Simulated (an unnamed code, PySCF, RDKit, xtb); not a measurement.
# CH2FSn+: from the formula to a structure, part 2 of 2

Only the formula CH2FSn+ is given (charge +1). Aim: find the structure of lowest free energy at 298.15 K, then its properties.

xtb, the unnamed code and PySCF; isolated molecules.

### Step 11. c642t at CCSD(T)/def2-TZVPP

Input file input.yaml:

```yaml
crystal:
  periodic: [false, false, false]
  atoms:
    - {symbol: C, position_ang: [0.175843, 0.084530, -0.098001]}
    - {symbol: F, position_ang: [0.097199, -0.839113, -1.010615]}
    - {symbol: Sn, position_ang: [-1.106754, -0.707955, 1.959743]}
    - {symbol: H, position_ang: [1.148710, 0.166434, 0.390249]}
    - {symbol: H, position_ang: [-0.433899, 0.970064, -0.286716]}
basis:
  gaussian:
    orbitals: def2-TZVPP
correlation:
  method: ccsd_t
  frozen_orbitals: {C: 1, H: 0, F: 1, Sn: 4}
total_charge: 1
magnetization:
  spin_polarized: true
  initial_magnetization: 2
scf:
  omitted_lower_state_checks: [cluster_reference]
```

On the command line:

```bash
dft run input.yaml --threads 2 --pin off --max-ram 4350MiB --events-out events.jsonl --progress --plain --runs-dir runs
```

What it wrote, shortened:

```text
Warning: RAYON_NUM_THREADS=2 ignored (pool sized by the plan → 2); use --threads N
Functional definition: HF
  name "HF"
[...]
1038 factors; integrals over basis functions are off by at most 7.5e-4 eV
[...]
mean field -9566.81705994 eV, -351.5740423315 hartree, gradient 3.1e-6 eV, S^2 2.028004; 7 other end points of the search recorded, 0 dependent functions left out
6 core orbitals not correlated: weight in the atoms' cores, before any rotation towards them, 1.000 or more for the frozen orbitals, at most 0.000 for the correlated occupied ones
reference -9566.81705994 eV, -351.5740423315 hartree; 14, 12 occupied and 120, 122 virtual orbitals, 1038 factors
second order -18.04747005 eV of doubles, -0.00000000 eV of singles
cycle   1  -17.83196896 eV  change    2.2e-1 eV  update   9.7e-2
[...]
cycle  13  -18.33833819 eV  change    5.1e-7 eV  update   1.1e-5
perturbative correction -0.54238623 eV, -0.0199323265 hartree
Total energy: -9585.69778437 eV, -352.2678961564 hartree
Checks for a lower state left out: cluster_reference
```

Wall time 89 s (2 threads of Intel Xeon Platinum 8259CL at 2.50GHz (Skylake/Cascade Lake), shared host); peak memory 2.3 GiB.

### Step 12. Putting it together

Energies in kcal/mol from c642; G adds the thermal terms to the CCSD(T)/def2-TZVPP energy.

```
label            SMILES     spin  PBE0-D4/def2-TZVP  HF/def2-TZVPP  MP2/def2-TZVPP  CCSD(T)/def2-TZVPP     G  share at equilibrium     T1
 c642  [CH2]1[F][Sn]1 ‡  singlet                0.0            0.0             0.0                 0.0   0.0               100.0 %  0.016
c642t    [F][CH2][Sn] ‡  triplet               31.8           14.6            37.5                36.0  34.6               < 0.1 %  0.017
```

‡ marks the bonded skeleton alone, with all bonds drawn single: no Lewis structure was assigned that passes a check against the bond lengths.

Lowest found: c642, `[CH2]1[F][Sn]1` ‡, a singlet of point group Cs. Bond lengths: C1–F2 1.459 Å, C1–Sn3 2.158 Å, C1–H4 1.089 Å, C1–H5 1.089 Å. Angles: F2–C1–Sn3 76.3°, F2–C1–H4 107.9°, F2–C1–H5 107.9°, Sn3–C1–H4 121.3°, Sn3–C1–H5 121.3°, H4–C1–H5 112.9°.

```xyz
5

C     0.1459    0.2252    0.1389
F    -0.1855   -1.0137   -0.5563
Sn   -1.0281   -0.8725    1.5797
H     1.2300    0.2838    0.2196
H    -0.2812    1.0511   -0.4272
```

‡ marks the bonded skeleton alone, with all bonds drawn single: no Lewis structure was assigned that passes a check against the bond lengths.

### Step 13. Density, orbitals and dipole (PBE0/def2-TZVPD)

Input file input.yaml:

```yaml
crystal:
  periodic: [false, false, false]
  atoms:
    - {symbol: C, position_ang: [0.145920, 0.225183, 0.138923]}
    - {symbol: F, position_ang: [-0.185489, -1.013677, -0.556337]}
    - {symbol: Sn, position_ang: [-1.028067, -0.872458, 1.579690]}
    - {symbol: H, position_ang: [1.229957, 0.283825, 0.219604]}
    - {symbol: H, position_ang: [-0.281222, 1.051087, -0.427220]}
basis:
  gaussian: {orbitals: def2-TZVPD}
total_charge: 1
hamiltonian: {xc: pbe0}
output: {forces: true, orbitals: {seedname: orbitals}}
```

On the command line:

```bash
dft run input.yaml --threads 2 --pin off --max-ram 4350MiB --events-out events.jsonl --progress --plain --runs-dir runs
```

What it wrote, shortened:

```text
Warning: RAYON_NUM_THREADS=2 ignored (pool sized by the plan → 2); use --threads N
Functional definition: PBE0
  name "PBE0"
[...]
961 factors; their error is unknown
[...]
mean field -9607.46614484 eV, -353.0678686484 hartree, gradient 3.7e-5 eV, S^2 0.000000; 0 other end points of the search recorded, 0 dependent functions left out
[...]
reference -9607.46617720 eV, -353.0678698376 hartree; 19, 19 occupied and 132, 132 virtual orbitals, 961 factors
Total energy: -9607.46617720 eV, -353.0678698376 hartree
Atom 0 at     0.145920     0.225183     0.138923 Å, force     0.005205     0.013014     0.003276 eV/Å
Atom 1 at    -0.185489    -1.013677    -0.556337 Å, force     0.000386    -0.017963    -0.022210 eV/Å
Atom 2 at    -1.028067    -0.872458     1.579690 Å, force    -0.006720     0.000121     0.015844 eV/Å
Atom 3 at     1.229957     0.283825     0.219604 Å, force     0.002716     0.001322     0.002466 eV/Å
Atom 4 at    -0.281222     1.051087    -0.427220 Å, force    -0.001587     0.003506     0.000624 eV/Å
Dipole moment:    -0.002371     0.276735     0.333801 e Å
```

Wall time 2.8 s (2 threads of Intel Xeon Platinum 8259CL at 2.50GHz (Skylake/Cascade Lake), shared host).

### Step 14. Frequencies after a tight-binding relaxation (GFN2-xTB)

Input file start.xyz:

```xyz
5
c642
C      0.145920     0.225183     0.138923
F     -0.185489    -1.013677    -0.556337
Sn    -1.028067    -0.872458     1.579690
H      1.229957     0.283825     0.219604
H     -0.281222     1.051087    -0.427220
```

On the command line:

```bash
xtb start.xyz --gfn 2 --ohess tight --chrg 1
```

What it wrote, shortened:

```text
* xtb version 6.7.1
[...]
          :  # basis functions                  20          :
[...]
          :  # electrons                        16          :
[...]
          :  Hamiltonian                  GFN2-xTB          :
[...]
          :  net charge                          1          :
          :  unpaired electrons                  0          :
[...]
   *** convergence criteria satisfied after 18 iterations ***
[...]
   *** GEOMETRY OPTIMIZATION CONVERGED AFTER 7 ITERATIONS ***
[...]
   *** convergence criteria satisfied after 3 iterations ***
[...]
         ::                     SUMMARY                     ::
         :::::::::::::::::::::::::::::::::::::::::::::::::::::
         :: total energy              -9.526365505100 Eh    ::
         :: gradient norm              0.000051566131 Eh/a0 ::
         :: HOMO-LUMO gap              3.050965384346 eV    ::
         ::.................................................::
         :: SCC energy                -9.559530871658 Eh    ::
         :: -> isotropic ES            0.083588750394 Eh    ::
         :: -> anisotropic ES         -0.017835225091 Eh    ::
         :: -> anisotropic XC         -0.003170954135 Eh    ::
         :: -> dispersion             -0.001681499340 Eh    ::
         :: repulsion energy           0.033165366558 Eh    ::
         :: add. restraining           0.000000000000 Eh    ::
         :: total charge               1.000000000000 e     ::
         :::::::::::::::::::::::::::::::::::::::::::::::::::::
[...]
         8        2.0000           -0.6170892             -16.7919 (HOMO)
         9                         -0.5049681             -13.7409 (LUMO)
[...]
     #   Z          covCN         q      C6AA      α(0)
     1   6 C        3.462    -0.047    23.756     7.335
     2   9 F        1.293    -0.130    10.524     3.833
     3  50 Sn       1.371     0.740   441.781    45.669
     4   1 H        0.921     0.218     1.011     1.573
     5   1 H        0.921     0.218     1.011     1.573
[...]
          | TOTAL ENERGY               -9.526365505099 Eh   |
          | TOTAL ENTHALPY             -9.497242927801 Eh   |
          | TOTAL FREE ENERGY          -9.530477137540 Eh   |
          | GRADIENT NORM               0.000051535450 Eh/α |
[...]
```

### Step 15. Electronic excitations (TD-B3LYP/def2-SVPD)

An in-house driver calls PySCF's response routines at TD-B3LYP/def2-SVPD; it has no typed input.

What it wrote:

```text
coarse grid: 23456 points
cycle   1  E = -350.5565228607  dE = -1.999e+01  |g| = 2.989e+00  |ddm| = 1.017e+01
cycle   2  E = -318.6330672766  dE =  3.192e+01  |g| = 9.851e+00  |ddm| = 1.995e+01
cycle   3  E = -352.9042768237  dE = -3.427e+01  |g| = 8.462e-01  |ddm| = 1.813e+01
cycle   4  E = -352.9604709927  dE = -5.619e-02  |g| = 8.889e-01  |ddm| = 1.524e+00
cycle   5  E = -353.1099664907  dE = -1.495e-01  |g| = 1.966e-01  |ddm| = 8.027e-01
cycle   6  E = -353.1153392654  dE = -5.373e-03  |g| = 9.398e-02  |ddm| = 2.128e-01
cycle   7  E = -353.1175352310  dE = -2.196e-03  |g| = 9.699e-03  |ddm| = 1.024e-01
cycle   8  E = -353.1175587969  dE = -2.357e-05  |g| = 1.003e-03  |ddm| = 1.478e-02
cycle   9  E = -353.1175591254  dE = -3.285e-07  |g| = 4.057e-04  |ddm| = 2.881e-03
final grid: 47600 points
cycle  10  E = -353.1175454876  dE = -4.456e-08  |g| = 4.856e-04  |ddm| = 2.217e-03
cycle  11  E = -353.1175454107  dE =  7.689e-08  |g| = 7.188e-04  |ddm| = 1.620e-03
cycle  12  E = -353.1175455697  dE = -1.590e-07  |g| = 6.066e-05  |ddm| = 8.911e-04
cycle  13  E = -353.1175455709  dE = -1.191e-09  |g| = 9.358e-06  |ddm| = 1.012e-04
cycle  14  E = -353.1175455709  dE = -1.091e-11  |g| = 5.686e-06  |ddm| = 1.083e-05
converged SCF energy = -353.1175455709

Static polarisability (au): isotropic 41.096, principal 33.614 35.102 54.571

Singlet excitations
state   eV       nm        f      main configurations
  1   2.8026    442.4   0.00643   H->L 0.99
  2   3.7183    333.4   0.01128   H->L+1 0.99
  3   5.6324    220.1   0.00067   H-1->L 0.99
  4   6.1867    200.4   0.00068   H-1->L+1 1.00
  5   6.9750    177.8   0.09102   H-2->L 0.95
  6   7.2305    171.5   0.32556   H->L+2 0.78, H-2->L+1 0.10
  7   7.7288    160.4   0.03900   H-2->L+1 0.42, H->L+3 0.42, H->L+4 0.12
  8   8.2346    150.6   0.12436   H->L+3 0.55, H-2->L+1 0.20, H->L+4 0.13

Triplet excitations (Tamm-Dancoff, eV): 2.2350 2.8833 5.4595
```

The roots found:

```
excited state  energy (eV)  strength
            1        2.803    0.0064
            2        3.718    0.0113
            3        5.632    0.0007
            4        6.187    0.0007
            5        6.975    0.0910
            6        7.231    0.3256
            7        7.729    0.0390
            8        8.235    0.1244
```

### Step 16. One electron fewer at the same geometry (PBE0/def2-TZVPD)

Changes to input.yaml since step 13:

```diff
@@ -1 +1,4 @@
+basis:
+  gaussian:
+    orbitals: def2-TZVPD
 crystal:
@@ -8,6 +11,7 @@
     - {symbol: H, position_ang: [-0.281222, 1.051087, -0.427220]}
-basis:
-  gaussian: {orbitals: def2-TZVPD}
-total_charge: 1
-hamiltonian: {xc: pbe0}
-output: {forces: true, orbitals: {seedname: orbitals}}
+total_charge: 2
+magnetization:
+  spin_polarized: true
+  initial_magnetization: 1
+hamiltonian:
+  xc: {name: PBE0}
```

On the command line:

```bash
dft run input.yaml --threads 2 --pin off --max-ram 4350MiB --events-out events.jsonl --progress --plain --runs-dir runs
```

What it wrote:

```text
Warning: RAYON_NUM_THREADS=2 ignored (pool sized by the plan → 2); use --threads N
Functional definition: PBE0
  name "PBE0"
  parameter a = 0.25
  parameter kappa = 0.804
  parameter beta = 0.06672455060314922
  exchange = (1 - a)*pbe_x(kappa = kappa, mu = beta*pi^2/3) + a*exact_x
  correlation = pbe_c(beta = beta)
961 factors; their error is unknown
mean field evaluation 1: about -9530.7615 eV, gradient 1.1e2 eV
mean field evaluation 2: about -9077.2532 eV, gradient 2.3e2 eV
mean field evaluation 4: about -9580.3182 eV, gradient 6.0e1 eV
mean field evaluation 8: about -9591.9568 eV, gradient 3.3e-1 eV
mean field evaluation 16: about -9592.0341 eV, gradient 1.2e-3 eV
mean field -9592.03410563 eV, -352.5007516678 hartree, gradient 3.7e-5 eV, S^2 0.758016; 0 other end points of the search recorded, 0 dependent functions left out
reference -9592.03413626 eV, -352.5007527933 hartree; 19, 18 occupied and 132, 133 virtual orbitals, 961 factors
Total energy: -9592.03413626 eV, -352.5007527933 hartree
```

Wall time 3.9 s (2 threads of Intel Xeon Platinum 8259CL at 2.50GHz (Skylake/Cascade Lake), shared host).

Difference from the parent: 15.43 eV.

### Step 17. One electron more at the same geometry (PBE0/def2-TZVPD)

Input file input.yaml:

```yaml
crystal:
  periodic: [false, false, false]
  atoms:
    - {symbol: C, position_ang: [0.145920, 0.225183, 0.138923]}
    - {symbol: F, position_ang: [-0.185489, -1.013677, -0.556337]}
    - {symbol: Sn, position_ang: [-1.028067, -0.872458, 1.579690]}
    - {symbol: H, position_ang: [1.229957, 0.283825, 0.219604]}
    - {symbol: H, position_ang: [-0.281222, 1.051087, -0.427220]}
basis:
  gaussian: {orbitals: def2-TZVPD}
magnetization: {spin_polarized: true, initial_magnetization: 1}
hamiltonian: {xc: pbe0}
scf: {lower_state_search: "off"}
```

On the command line:

```bash
dft run input.yaml --threads 2 --pin off --max-ram 4350MiB --events-out events.jsonl --progress --plain --runs-dir runs
```

What it wrote, shortened:

```text
Warning: RAYON_NUM_THREADS=2 ignored (pool sized by the plan → 2); use --threads N
Functional definition: PBE0
  name "PBE0"
[...]
961 factors; their error is unknown
[...]
mean field -9614.18461570 eV, -353.3147678985 hartree, gradient 1.0e-6 eV, S^2 0.754611; 0 other end points of the search recorded, 0 dependent functions left out
reference -9614.18465058 eV, -353.3147691806 hartree; 20, 19 occupied and 131, 132 virtual orbitals, 961 factors
Total energy: -9614.18465058 eV, -353.3147691806 hartree
Checks for a lower state left out: stability, starts, cluster_reference, orbital_swaps, neighbouring_geometries, increment
```

It took 5.4 s on 2 threads of Intel Xeon Platinum 8259CL at 2.50GHz (Skylake/Cascade Lake), shared host.

Parent less the species with the added electron: 6.72 eV.

### Step 18. The triplet at the same geometry (PBE0/def2-TZVPD)

Input file input.yaml:

```yaml
crystal:
  periodic: [false, false, false]
  atoms:
    - symbol: C
      position_ang: [0.145920, 0.225183, 0.138923]
    - symbol: F
      position_ang: [-0.185489, -1.013677, -0.556337]
    - symbol: Sn
      position_ang: [-1.028067, -0.872458, 1.579690]
    - symbol: H
      position_ang: [1.229957, 0.283825, 0.219604]
    - symbol: H
      position_ang: [-0.281222, 1.051087, -0.427220]
basis:
  gaussian:
    orbitals: def2-TZVPD
total_charge: 1
magnetization:
  spin_polarized: true
  initial_magnetization: 2
hamiltonian:
  xc: {name: PBE0}
```

On the command line:

```bash
dft run input.yaml --threads 2 --pin off --max-ram 4350MiB --events-out events.jsonl --progress --plain --runs-dir runs
```

What it wrote:

```text
Warning: RAYON_NUM_THREADS=2 ignored (pool sized by the plan → 2); use --threads N
Functional definition: PBE0
  name "PBE0"
  parameter a = 0.25
  parameter kappa = 0.804
  parameter beta = 0.06672455060314922
  exchange = (1 - a)*pbe_x(kappa = kappa, mu = beta*pi^2/3) + a*exact_x
  correlation = pbe_c(beta = beta)
961 factors; their error is unknown
mean field evaluation 1: about -9571.0822 eV, gradient 8.1e1 eV
mean field evaluation 2: about -9186.9279 eV, gradient 2.2e2 eV
mean field evaluation 4: about -9599.0646 eV, gradient 4.4e1 eV
mean field evaluation 8: about -9605.0682 eV, gradient 2.6e-1 eV
mean field evaluation 16: about -9605.1439 eV, gradient 5.9e-4 eV
mean field evaluation 32: about -9604.5405 eV, gradient 3.2e-5 eV
mean field -9605.14394628 eV, -352.9825294255 hartree, gradient 4.8e-6 eV, S^2 2.008429; 3 other end points of the search recorded, 0 dependent functions left out
reference -9605.14398447 eV, -352.9825308290 hartree; 20, 18 occupied and 131, 133 virtual orbitals, 961 factors
Total energy: -9605.14398447 eV, -352.9825308290 hartree
```

Run time: 12 s. Hardware: 2 threads of Intel Xeon Platinum 8259CL at 2.50GHz (Skylake/Cascade Lake), shared host.

It lies 2.32 eV above the singlet.

### Step 19. Stability of the closed-shell solution (PBE0/def2-SVP)

Input file job.py:

```python
from pyscf import gto, dft

mol = gto.Mole()
mol.atom = '''
C        0.145920       0.225183       0.138923
F       -0.185489      -1.013677      -0.556337
Sn      -1.028067      -0.872458       1.579690
H        1.229957       0.283825       0.219604
H       -0.281222       1.051087      -0.427220
'''
mol.basis = 'def2-svp'
mol.charge = 1
mol.verbose = 3
mol.ecp = {'Sn': 'def2-svp'}
mol.max_memory = 3100
mol.build()

calc0 = dft.RKS(mol)
calc0.xc = 'pbe0'
calc0 = calc0.density_fit(auxbasis='def2-universal-jkfit')
calc0.grids.level = 3
calc0.max_cycle = 100
calc0.kernel()
if not calc0.converged:
    calc0 = calc0.newton().run(calc0.mo_coeff, calc0.mo_occ)

e_final = calc0.e_tot
print('E = %.10f Eh' % e_final)
mo_i, mo_e, stable_i, stable_e = calc0.stability(internal=True, external=True, return_status=True)
print('stable: internal', stable_i, 'external', stable_e)
```

On the command line:

```bash
OMP_NUM_THREADS=2 python job.py
```

What it wrote:

```text
converged SCF energy = -352.891437288179
E = -352.8914372882 Eh
<class 'pyscf.df.df_jk.DFRKS'> wavefunction is stable in the internal stability analysis
<class 'pyscf.df.df_jk.DFRKS'> wavefunction is stable in the real -> complex stability analysis
<class 'pyscf.df.df_jk.DFRKS'> wavefunction is stable in the RHF/RKS -> UHF/UKS stability analysis
stable: internal True external True
```

### Step 20. Outcome

The summary covers parts 1 to 2.

| quantity | value |
| --- | --- |
| lowest structure found | [CH2]1[F][Sn]1 ‡, singlet, Cs |
| next finalist | [F][CH2][Sn] ‡, triplet, 34.6 kcal/mol higher in G |
| share at equilibrium, among the finalists | 100.0 % |
| funnel | 14 starts, 4 minima at GFN2-xTB, 7 screening runs, 2 rescued, 3 relaxed, 2 ranked |
| harmonic wavenumbers, lowest and highest (PBE0-D4/def2-TZVP) | 204 and 3204 cm⁻¹ |
| rotational constants, same geometry | 0.8381, 0.1387, 0.1219 cm⁻¹ |
| HOMO energy (PBE0/def2-TZVPD) | -13.11 eV |
| LUMO energy (PBE0/def2-TZVPD) | -8.78 eV |
| HOMO–LUMO gap (PBE0/def2-TZVPD) | 4.33 eV |
| lowest excitation (TD-B3LYP/def2-SVPD) | 2.80 eV (f = 0.006) |
| strongest of the states computed, same level | 7.23 eV (f = 0.326) |
| lowest triplet excitation, same level, Tamm-Dancoff | 2.23 eV |
| vertical ionisation energy | 15.43 eV |
| vertical recombination energy (electron added) | 6.72 eV |
| vertical triplet less singlet | +2.32 eV |

In words: The search ends on `[CH2]1[F][Sn]1` ‡. Among the finalists first place is clear (34.6 kcal/mol); structures outside the list aren't covered. PBE0-D4/def2-TZVP, HF/def2-TZVPP and MP2/def2-TZVPP already put its bonding pattern lowest among the structures in one piece. Spin-orbit coupling, which matters for elements this heavy, is left out. The search is not exhaustive (a finite list of starts, one conformer a finalist), so a lower isomer can't be ruled out.

‡ marks the bonded skeleton alone, with all bonds drawn single: no Lewis structure was assigned that passes a check against the bond lengths.
